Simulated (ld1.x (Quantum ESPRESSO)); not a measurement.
# Pseudopotential generation for Se: TM, LDA (PW92)

Task: generate the file, and judge it by its errors in other configurations, its logarithmic derivatives, its ghosts and its cutoff.

Method: ld1.x (Quantum ESPRESSO) 7.5, LDA (PW92), scalar-relativistic.

### Step 1. Starting point

The settings as typed:

```
element                        : selenium (Se, Z = 34)
type                           : norm-conserving Troullier–Martins (Kleinman–Bylander form)
frozen core                    : [Ne]
valence charge                 : 24
reference configuration        : 3s2 3p6 3d10 4s2 4p4
partial waves                  : 3s (bound): rc 0.75 bohr; 3p (bound): rc 0.55 bohr; 3d (bound): rc 0.80 bohr
occupied shells without a wave : 4p, 4s
local potential                : all-electron potential smoothed inside 0.55 bohr (lloc = -1)
core correction                : not asked for
```

An earlier all-electron run gives the scale for the radii.

All-electron outer shells of the reference configuration (LDA (PW92), scalar-relativistic, ld1.x):

```tsv
shell	level (eV)	outermost node (bohr)	outermost maximum (bohr)
2s	-1604.71	0.06	0.17
2p	-1412.92	–	0.13
3s	-212.67	0.24	0.50
3p	-152.70	0.21	0.50
3d	-53.39	–	0.45
4s	-17.48	0.70	1.51
4p	-6.66	0.74	1.80
```

### Step 2. Generating the potential

Input file Se.in:

```
 &input
   title='Se', zed=34., rel=1, dft='PW', iswitch=3,
   config='[Ar] 3d10 4s2 4p4',
   nld=3, rlderiv=0.90, eminld=-18.0, emaxld=5.0, deld=0.04
 /
 &inputp
   pseudotype=2, tm=.true., lloc=-1, rcloc=0.55,
   nlcc=.false.,
   file_pseudopw='Se.UPF', file_wfcaegen='ae.wfc', file_wfcncgen='nc.wfc', file_beta='beta', file_chi='chi'
 /
3
3S  1  0   2.00   0.00  0.75  0.75  0.0
3P  2  1   6.00   0.00  0.55  0.55  0.0
3D  3  2  10.00   0.00  0.80  0.80  0.0
 &test
   configts(1)='3s2 3p6 3d10 4s2 4p4'
 /
```

Command:

```bash
$ ld1.x < Se.in > Se.out
```

Output in Se.out (without the banner and most projector matrices):

```text
     Program LD1 v.7.5
     --------------------------- All-electron run ----------------------------

     Se
     scalar relativistic calculation

     atomic number is 34.00
     dft =PW   lsd =0 sic =0 latt =0  beta=0.20 tr2=1.0E-14
     Exchange-correlation= PW
                           (   1   4   0   0   0   0   0)
     mesh =1211 r(mesh) =  99.34906 a.u. xmin = -7.00 dx = 0.01250
     1 Ry =  13.60569312 eV, c = 137.03599908

     n l     nl                  e(Ry)          e(Ha)          e(eV)
     1 0     1S 1( 2.00)      -917.5321      -458.7661    -12483.6608
     2 0     2S 1( 2.00)      -117.9437       -58.9718     -1604.7055
     2 1     2P 1( 6.00)      -103.8475       -51.9237     -1412.9170
     3 0     3S 1( 2.00)       -15.6306        -7.8153      -212.6650
     3 1     3P 1( 6.00)       -11.2234        -5.6117      -152.7025
     3 2     3D 1(10.00)        -3.9239        -1.9620       -53.3874
     4 0     4S 1( 2.00)        -1.2850        -0.6425       -17.4832
     4 1     4P 1( 4.00)        -0.4892        -0.2446        -6.6554

     final scf error:  5.9E-15 reached in  25 iterations

     Etot =   -4853.578345 Ry,   -2426.789173 Ha,  -66036.297513 eV

     Ekin =    4950.969606 Ry,    2475.484803 Ha,   67361.373120 eV
     Encl =  -11707.502809 Ry,   -5853.751405 Ha, -159288.690458 eV
     Eh   =    2072.112906 Ry,    1036.056453 Ha,   28192.532311 eV
     Exc  =    -169.158048 Ry,     -84.579024 Ha,   -2301.512486 eV

     normalization and overlap integrals

     s(1S/1S) =  1.000000  <r> =   0.0441  <r2> =    0.0026  r(max) =   0.0287
     s(2S/2S) =  1.000000  <r> =   0.1962  <r2> =    0.0454  r(max) =   0.1651
     s(2P/2P) =  1.000000  <r> =   0.1713  <r2> =    0.0359  r(max) =   0.1318
     s(3S/3S) =  1.000000  <r> =   0.5752  <r2> =    0.3812  r(max) =   0.5021
     s(3P/3P) =  1.000000  <r> =   0.5904  <r2> =    0.4093  r(max) =   0.5021
     s(3D/3D) =  1.000000  <r> =   0.6311  <r2> =    0.4989  r(max) =   0.4487
     s(4S/4S) =  1.000000  <r> =   1.7888  <r2> =    3.6847  r(max) =   1.5085
     s(4P/4P) =  1.000000  <r> =   2.2971  <r2> =    6.2498  r(max) =   1.7970

     ------------------------ End of All-electron run ------------------------

     --------------------- Generating NC pseudopotential ---------------------

      Generating local potential from pseudized AE potential:
      Matching radius rcloc =   0.5500

      Local pseudo, rcloc= 0.548 Estimated cut-off energy=    80.85 Ry

      Wfc   3S  rcut= 0.759  Using Troullier-Martins method

      Wfc   3P  rcut= 0.548  Using Troullier-Martins method

      Wfc   3D  rcut= 0.797  Using Troullier-Martins method

     ------------------- End of pseudopotential generation -------------------

     [... the all-electron block is printed once more ...]


     Computing logarithmic derivative in   0.89799
     Computing logarithmic derivative in   0.89799
     Computing the partial wave expansion
     R is outside the sphere for l=    0 j= 0.00
     R is outside the sphere for l=    1 j= 0.00
     R is outside the sphere for l=    2 j= 0.00

     ---------------------- Testing the pseudopotential ----------------------

     Se
     scalar relativistic calculation

     atomic number is 34.00   valence charge is 24.00
     dft =PW   lsd =0 sic =0 latt =0  beta=0.20 tr2=1.0E-14
     mesh =1211 r(mesh) =  99.34906 xmin = -7.00 dx = 0.01250

     n l     nl             e AE (Ry)        e PS (Ry)    De AE-PS (Ry)
     1 0     3S   1( 2.00)      -15.63059      -15.63074        0.00015
     2 1     3P   1( 6.00)      -11.22342      -11.22402        0.00060
     3 2     3D   1(10.00)       -3.92390       -3.92398        0.00008
     2 0     4S   1( 2.00)       -1.28499       -1.42259        0.13760  !
     3 1     4P   1( 4.00)       -0.48916       -0.49403        0.00487

     eps = 7.9E-15  iter = 14

     Etot =   -4853.578345 Ry,   -2426.789173 Ha,  -66036.297513 eV
     Etotps =  -745.760499 Ry,    -372.880249 Ha,  -10146.588491 eV

     Ekin =     462.622648 Ry,     231.311324 Ha,    6294.301787 eV
     Encl =   -1798.227290 Ry,    -899.113645 Ha,  -24466.128669 eV
     Ehrt =     621.130671 Ry,     310.565336 Ha,    8450.913305 eV
     Ecxc =     -56.577329 Ry,     -28.288665 Ha,    -769.773780 eV
     Epseu=      25.290800 Ry,      12.645400 Ha,     344.098865 eV

     ---------------------- End of pseudopotential test ----------------------
```

Run time: 3.5 s. Hardware: 1 thread of Intel Xeon 6975P-C, shared host. This counts the later configuration tests of the new file too.

Partial waves on a coarse radial grid (AE all-electron, PS pseudo):

```tsv
r (bohr)	3d AE	3d PS
0.040	0.0255	0.0053
0.080	0.1346	0.0408
0.120	0.3092	0.1285
0.160	0.5101	0.2756
0.200	0.7062	0.4728
0.240	0.8783	0.6964
0.280	1.0174	0.9158
0.320	1.1212	1.1025
0.360	1.1916	1.2375
0.400	1.2325	1.3150
0.440	1.2486	1.3402
0.480	1.2448	1.3257
0.520	1.2256	1.2856
0.560	1.1946	1.2325
0.600	1.1552	1.1751
0.640	1.1098	1.1180
0.680	1.0605	1.0629
0.720	1.0090	1.0094
0.760	0.9565	0.9565
0.800	0.9038	0.9038
0.840	0.8518	0.8518
0.880	0.8009	0.8009
0.920	0.7516	0.7516
0.960	0.7041	0.7041
1.000	0.6586	0.6586
1.040	0.6153	0.6153
```

### Step 3. Configuration tests

Input file Se.test.in:

```
 &input
   title='Se', zed=34., rel=1, dft='PW', iswitch=2,
   config='[Ar] 3d10 4s2 4p4'
 /
 &test
   file_pseudo='Se.UPF', nconf=10,
   configts(1)='3s2 3p6 3d10 4s2 4p4',
   configts(2)='3s2 3p6 3d10 4s2 4p3',
   configts(3)='3s2 3p6 3d10 4s2 4p2',
   configts(4)='3s2 3p6 3d10 4s2 4p1',
   configts(5)='3s2 3p6 3d10 4s1 4p5',
   configts(6)='3s2 3p6 3d10 4s0 4p6',
   configts(7)='3s2 3p5 3d10 4s2 4p4',
   configts(8)='3s1 3p6 3d10 4s2 4p4',
   configts(9)='3s2 3p6 3d10 4s2 4p4', lsdts(9)=1,
   configts(10)='3s2 3p6 3d10 4s2 4p3', lsdts(10)=1
 /
```

Command:

```bash
$ ld1.x < Se.test.in > Se.test.out
```

Se.test.out, the pseudopotential blocks:

```text
     ---------------------- Testing the pseudopotential ----------------------

     Se
     scalar relativistic calculation

     atomic number is 34.00   valence charge is 24.00
     dft =PW   lsd =0 sic =0 latt =0  beta=0.20 tr2=1.0E-14
     mesh =1211 r(mesh) =  99.34906 xmin = -7.00 dx = 0.01250

     n l     nl             e AE (Ry)        e PS (Ry)    De AE-PS (Ry)
     1 0     3S   1( 2.00)      -15.63059      -15.63074        0.00015
     2 1     3P   1( 6.00)      -11.22342      -11.22402        0.00060
     3 2     3D   1(10.00)       -3.92390       -3.92398        0.00008
     2 0     4S   1( 2.00)       -1.28499       -1.42259        0.13760  !
     3 1     4P   1( 4.00)       -0.48916       -0.49403        0.00487

     eps = 7.5E-15  iter = 14

     Etot =   -4853.578345 Ry,   -2426.789173 Ha,  -66036.297513 eV
     Etotps =  -745.760499 Ry,    -372.880249 Ha,  -10146.588492 eV

     Ekin =     462.622648 Ry,     231.311324 Ha,    6294.301786 eV
     Encl =   -1798.227290 Ry,    -899.113645 Ha,  -24466.128668 eV
     Ehrt =     621.130671 Ry,     310.565336 Ha,    8450.913305 eV
     Ecxc =     -56.577329 Ry,     -28.288665 Ha,    -769.773780 eV
     Epseu=      25.290800 Ry,      12.645400 Ha,     344.098865 eV

     ---------------------- End of pseudopotential test ----------------------

     ---------------------- Testing the pseudopotential ----------------------

     Se
     [...]
     n l     nl             e AE (Ry)        e PS (Ry)    De AE-PS (Ry)
     1 0     3S   1( 2.00)      -16.40398      -16.40747        0.00349
     2 1     3P   1( 6.00)      -11.99663      -12.00066        0.00404
     3 2     3D   1(10.00)       -4.69557       -4.69926        0.00369
     2 0     4S   1( 2.00)       -1.99031       -2.14152        0.15121  !
     3 1     4P   1( 3.00)       -1.14542       -1.15448        0.00906  !

     eps = 3.9E-15  iter = 17

     Etot =   -4852.769589 Ry,   -2426.384795 Ha,  -66025.293827 eV
     Etotps =  -744.944687 Ry,    -372.472344 Ha,  -10135.488809 eV
     dEtot_ae =       0.808756 Ry
     dEtot_ps =       0.815812 Ry,   Delta E=      -0.007056 Ry

     [...]
     ---------------------- End of pseudopotential test ----------------------

     ---------------------- Testing the pseudopotential ----------------------

     Se
     [...]
     n l     nl             e AE (Ry)        e PS (Ry)    De AE-PS (Ry)
     1 0     3S   1( 2.00)      -17.30602      -17.31182        0.00580  !
     2 1     3P   1( 6.00)      -12.89821      -12.90466        0.00644  !
     3 2     3D   1(10.00)       -5.59418       -5.60061        0.00643  !
     2 0     4S   1( 2.00)       -2.78630       -2.95462        0.16832  !
     3 1     4P   1( 2.00)       -1.88919       -1.90247        0.01328  !

     eps = 4.3E-15  iter = 16

     Etot =   -4851.258877 Ry,   -2425.629438 Ha,  -66004.739535 eV
     Etotps =  -743.422532 Ry,    -371.711266 Ha,  -10114.778832 eV
     dEtot_ae =       2.319469 Ry
     dEtot_ps =       2.337967 Ry,   Delta E=      -0.018498 Ry

     [...]
     ---------------------- End of pseudopotential test ----------------------

     ---------------------- Testing the pseudopotential ----------------------

     Se
     [...]
     n l     nl             e AE (Ry)        e PS (Ry)    De AE-PS (Ry)
     1 0     3S   1( 2.00)      -18.31485      -18.32124        0.00639  !
     2 1     3P   1( 6.00)      -13.90628      -13.91336        0.00709  !
     3 2     3D   1(10.00)       -6.59766       -6.60524        0.00758  !
     2 0     4S   1( 2.00)       -3.65172       -3.83980        0.18809  !
     3 1     4P   1( 1.00)       -2.70093       -2.71752        0.01659  !

     eps = 1.5E-15  iter = 15

     Etot =   -4848.969198 Ry,   -2424.484599 Ha,  -65973.586869 eV
     Etotps =  -741.117433 Ry,    -370.558717 Ha,  -10083.416362 eV
     dEtot_ae =       4.609147 Ry
     dEtot_ps =       4.643066 Ry,   Delta E=      -0.033919 Ry

     [...]
     ---------------------- End of pseudopotential test ----------------------

     ---------------------- Testing the pseudopotential ----------------------

     Se
     [...]
     n l     nl             e AE (Ry)        e PS (Ry)    De AE-PS (Ry)
     1 0     3S   1( 2.00)      -15.74892      -15.80061        0.05169  !
     2 1     3P   1( 6.00)      -11.34112      -11.39154        0.05042  !
     3 2     3D   1(10.00)       -4.03921       -4.08848        0.04927  !
     2 0     4S   1( 1.00)       -1.34619       -1.50467        0.15849  !
     3 1     4P   1( 5.00)       -0.53376       -0.54621        0.01244  !

     eps = 6.1E-15  iter = 22

     Etot =   -4852.774145 Ry,   -2426.387072 Ha,  -66025.355808 eV
     Etotps =  -744.816900 Ry,    -372.408450 Ha,  -10133.750169 eV
     dEtot_ae =       0.804201 Ry
     dEtot_ps =       0.943599 Ry,   Delta E=      -0.139399 Ry

     [...]
     ---------------------- End of pseudopotential test ----------------------

     ---------------------- Testing the pseudopotential ----------------------

     Se
     [...]
     n l     nl             e AE (Ry)        e PS (Ry)    De AE-PS (Ry)
     1 0     3S   1( 2.00)      -15.86188      -15.96916        0.10729  !
     2 1     3P   1( 6.00)      -11.45342      -11.55771        0.10428  !
     3 2     3D   1(10.00)       -4.14913       -4.25169        0.10256  !
     2 0     4S   1( 0.00)       -1.40336       -1.58317        0.17981  !
     3 1     4P   1( 6.00)       -0.57560       -0.59579        0.02020  !

     eps = 9.5E-15  iter = 16

     Etot =   -4851.954000 Ry,   -2425.977000 Ha,  -66014.197177 eV
     Etotps =  -743.843902 Ry,    -371.921951 Ha,  -10120.511865 eV
     dEtot_ae =       1.624345 Ry
     dEtot_ps =       1.916597 Ry,   Delta E=      -0.292252 Ry

     [...]
     ---------------------- End of pseudopotential test ----------------------

     ---------------------- Testing the pseudopotential ----------------------

     Se
     [...]
     n l     nl             e AE (Ry)        e PS (Ry)    De AE-PS (Ry)
     1 0     3S   1( 2.00)      -17.36567      -17.32856       -0.03711  !
     2 1     3P   1( 5.00)      -12.94319      -12.90386       -0.03934  !
     3 2     3D   1(10.00)       -5.60036       -5.56751       -0.03285  !
     2 0     4S   1( 2.00)       -2.19370       -2.39122        0.19752  !
     3 1     4P   1( 4.00)       -1.28139       -1.28850        0.00712  !

     eps = 6.7E-15  iter = 24

     Etot =   -4841.518494 Ry,   -2420.759247 Ha,  -65872.214874 eV
     Etotps =  -733.713381 Ry,    -366.856690 Ha,   -9982.679099 eV
     dEtot_ae =      12.059852 Ry
     dEtot_ps =      12.047118 Ry,   Delta E=       0.012733 Ry

     [...]
     ---------------------- End of pseudopotential test ----------------------

     ---------------------- Testing the pseudopotential ----------------------

     Se
     [...]
     n l     nl             e AE (Ry)        e PS (Ry)    De AE-PS (Ry)
     1 0     3S   1( 1.00)      -17.38199      -17.34753       -0.03446  !
     2 1     3P   1( 6.00)      -12.95779      -12.92152       -0.03628  !
     3 2     3D   1(10.00)       -5.61645       -5.58555       -0.03090  !
     2 0     4S   1( 2.00)       -2.19472       -2.39464        0.19992  !
     3 1     4P   1( 4.00)       -1.28173       -1.28873        0.00700  !

     eps = 6.2E-15  iter = 21

     Etot =   -4837.094620 Ry,   -2418.547310 Ha,  -65812.025006 eV
     Etotps =  -729.288012 Ry,    -364.644006 Ha,   -9922.468888 eV
     dEtot_ae =      16.483725 Ry
     dEtot_ps =      16.472487 Ry,   Delta E=       0.011238 Ry

     [...]
     ---------------------- End of pseudopotential test ----------------------

     ---------------------- Testing the pseudopotential ----------------------

     Se
     [...]
     n l     nl             e AE (Ry)        e PS (Ry)    De AE-PS (Ry)
     1 0     3S   1( 1.00)      -15.62700      -15.62754        0.00054
     2 1     3P   1( 3.00)      -11.22061      -11.22149        0.00088
     3 2     3D   1( 5.00)       -3.92341       -3.92430        0.00088
     2 0     4S   1( 1.00)       -1.32539       -1.46129        0.13590  !
     3 1     4P   1( 3.00)       -0.52732       -0.53270        0.00538  !
     1 0     3S   2( 1.00)      -15.61668      -15.61616       -0.00052
     2 1     3P   2( 3.00)      -11.20874      -11.20880        0.00006
     3 2     3D   2( 5.00)       -3.90680       -3.90582       -0.00098
     2 0     4S   2( 1.00)       -1.22498       -1.36388        0.13891  !
     3 1     4P   2( 1.00)       -0.43370       -0.43756        0.00386

     eps = 9.1E-15  iter = 18

     Etot =   -4853.624848 Ry,   -2426.812424 Ha,  -66036.930212 eV
     Etotps =  -745.807745 Ry,    -372.903873 Ha,  -10147.231308 eV
     dEtot_ae =      -0.046503 Ry
     dEtot_ps =      -0.047246 Ry,   Delta E=       0.000744 Ry

     [...]
     ---------------------- End of pseudopotential test ----------------------

     ---------------------- Testing the pseudopotential ----------------------

     Se
     [...]
     n l     nl             e AE (Ry)        e PS (Ry)    De AE-PS (Ry)
     1 0     3S   1( 1.00)      -16.39371      -16.39757        0.00385
     2 1     3P   1( 3.00)      -11.98771      -11.99197        0.00426
     3 2     3D   1( 5.00)       -4.69062       -4.69546        0.00484
     2 0     4S   1( 1.00)       -2.05437       -2.20249        0.14812  !
     3 1     4P   1( 3.00)       -1.20788       -1.21775        0.00987  !
     1 0     3S   2( 1.00)      -16.37586      -16.37789        0.00203
     2 1     3P   2( 3.00)      -11.96713      -11.96995        0.00282
     3 2     3D   2( 5.00)       -4.66170       -4.66325        0.00155
     2 0     4S   2( 1.00)       -1.87603       -2.02956        0.15352  !
     3 1     4P   2( 0.00)       -1.03481       -1.04096        0.00614  !

     eps = 5.4E-15  iter = 19

     Etot =   -4852.896852 Ry,   -2426.448426 Ha,  -66027.025324 eV
     Etotps =  -745.074488 Ry,    -372.537244 Ha,  -10137.254838 eV
     dEtot_ae =       0.681493 Ry
     dEtot_ps =       0.686011 Ry,   Delta E=      -0.004518 Ry

     [...]
     ---------------------- End of pseudopotential test ----------------------
```

Energies count from the reference configuration 3s2 3p6 3d10 4s2 4p4; the error is all-electron less pseudo. Spin-polarised rows fill open shells by Hund's rule and count from the unpolarised reference. The frozen-core shift comes from a second all-electron run, not shown, with the core orbitals held at their reference shape; it is that run's ΔE less the relaxed one.

| valence configuration | charge | ΔE all-electron (eV) | error AE − PS (meV) | frozen-core shift (meV) |
| --- | --- | --- | --- | --- |
| 3s2 3p6 3d10 4s2 4p3 | +1 | 11.004 | -96 | +0.7 |
| 3s2 3p6 3d10 4s2 4p2 | +2 | 31.558 | -252 | +2.3 |
| 3s2 3p6 3d10 4s2 4p1 | +3 | 62.711 | -461 | +4.8 |
| 3s2 3p6 3d10 4s1 4p5 | 0 | 10.942 | -1897 | +0.2 |
| 3s2 3p6 3d10 4s0 4p6 | 0 | 22.100 | -3976 | +0.4 |
| 3s2 3p5 3d10 4s2 4p4 | +1 | 164.083 | +173 | +39 |
| 3s1 3p6 3d10 4s2 4p4 | +1 | 224.273 | +153 | +31 |
| 3s2 3p6 3d10 4s2 4p4 (spin-polarised) | 0 | -0.633 | +10 | 0.0 |
| 3s2 3p6 3d10 4s2 4p3 (spin-polarised) | +1 | 9.272 | -61 | +0.6 |

### Step 4. Logarithmic derivatives

Taken from the files of the generation run. The phase is arctan(r·u′/u) with u = r·R, unwrapped, with energies in Ry. A pole is an energy at which the radial function vanishes at the test radius. The pseudo phase is shifted by a multiple of π to meet the all-electron one at the reference energy. Levels narrower than the energy grid can be missing from the poles. The last column is the largest difference on the grid between −1 and +1 Ry.

```tsv
channel	radius (bohr)	reference (Ry)	poles AE	poles PS	window around the reference with phases within 0.05 rad (Ry)	largest difference near zero (rad)
s	0.90	-15.63	-11.72	-11.79	below -1.3	0.093
p	0.90	-11.22	-7.06	-7.07	the whole range	0.004
d	0.90	-3.92	-0.04	-0.00	the whole range	0.003
```

Phases (rad) along the scan:

```tsv
E (Ry)	s AE	s PS	p AE	p PS
-18.00	-0.080	-0.090	1.067	1.066
-17.04	-0.700	-0.704	0.992	0.991
-16.08	-1.087	-1.088	0.878	0.876
-15.12	-1.294	-1.294	0.685	0.683
-14.16	-1.414	-1.415	0.336	0.332
-13.20	-1.492	-1.494	-0.235	-0.238
-12.24	-1.547	-1.550	-0.792	-0.793
-11.28	-1.588	-1.592	-1.126	-1.126
-10.32	-1.621	-1.627	-1.312	-1.312
-9.36	-1.649	-1.655	-1.424	-1.424
-8.40	-1.673	-1.681	-1.499	-1.499
-7.44	-1.694	-1.704	-1.553	-1.554
-6.48	-1.713	-1.726	-1.595	-1.596
-5.52	-1.732	-1.748	-1.629	-1.630
-4.56	-1.749	-1.770	-1.657	-1.658
-3.60	-1.767	-1.793	-1.682	-1.684
-2.64	-1.784	-1.818	-1.705	-1.707
-1.68	-1.802	-1.846	-1.726	-1.728
-0.72	-1.820	-1.879	-1.746	-1.749
0.24	-1.840	-1.919	-1.766	-1.770
1.20	-1.861	-1.970	-1.786	-1.791
2.16	-1.884	-2.041	-1.807	-1.812
3.12	-1.909	-2.148	-1.829	-1.835
4.08	-1.937	-2.330	-1.851	-1.860
```

### Step 5. Plane-wave convergence, by spherical Bessel functions

A separate test, outside the generator: the pseudo-atom's Hamiltonian at the reference potential is diagonalised in spherical Bessel functions j_l(qr) that vanish at 20 bohr, with q² up to the cutoff.

All-electron valence levels (Ry): 3s -15.6306, 4s -1.2850, 3p -11.2234, 4p -0.4892, 3d -3.9239. The lowest levels of each channel (Ry) by cutoff; the last column sums, over occupied levels, occupation times the distance from the level at 400 Ry. A positive value at high cutoff is not a bound level.

```tsv
cutoff (Ry)	s #1	s #2	p #1	p #2	d #1	f #1	Σ f·Δε (mRy)
8	-10.6981	-0.5555	-2.2671	-0.0103	0.0661	0.1165	107165.0
25	-14.9805	-1.2197	-6.9067	-0.1879	0.0306	0.1165	68367.9
50	-15.2224	-1.3660	-10.0597	-0.3832	-0.3577	0.1165	44009.8
100	-15.5326	-1.3676	-11.1740	-0.4888	-1.4641	0.1165	25214.4
180	-15.6128	-1.3819	-11.1987	-0.4933	-3.2944	0.1165	6555.7
400	-15.6301	-1.4225	-11.2233	-0.4940	-3.9234	0.1165	0.0
```

The sum stays within 10 mRy only somewhere over 300 Ry and within 1 mRy only somewhere over 300 Ry. The sum leaves out empty levels, which can need more. Ghost test: no level below the all-electron spectrum of its channel (s, p, d, f tested).

### Step 6. Results

```
                                                quantity                                value
               cutoffs for 10 and 1 mRy, occupied levels          over 300 Ry and over 300 Ry
                                            bound ghosts                           none found
                       largest miss of a reference level                        1872 meV (4s)
         largest test error (AE − PS), unpolarised tests  -3976 meV, for 3s2 3p6 3d10 4s0 4p6
largest phase difference near zero energy, channels read                            0.093 rad
```

In words: Already in the reference configuration the 4s level is off by 1872 meV; it has no partial wave or projector of its own. The worst unpolarised test, 3s2 3p6 3d10 4s0 4p6, is off by 3976 meV on 22.1 eV; by total energies transferability rates as poor. Freezing the core alone would shift it much less, so the error comes from the pseudisation. By its cutoff, over 300 Ry for the looser tolerance, it is very hard. No bound ghost shows below the valence levels. Near zero energy the largest phase difference among the channels read is 0.09 rad, in the s channel.
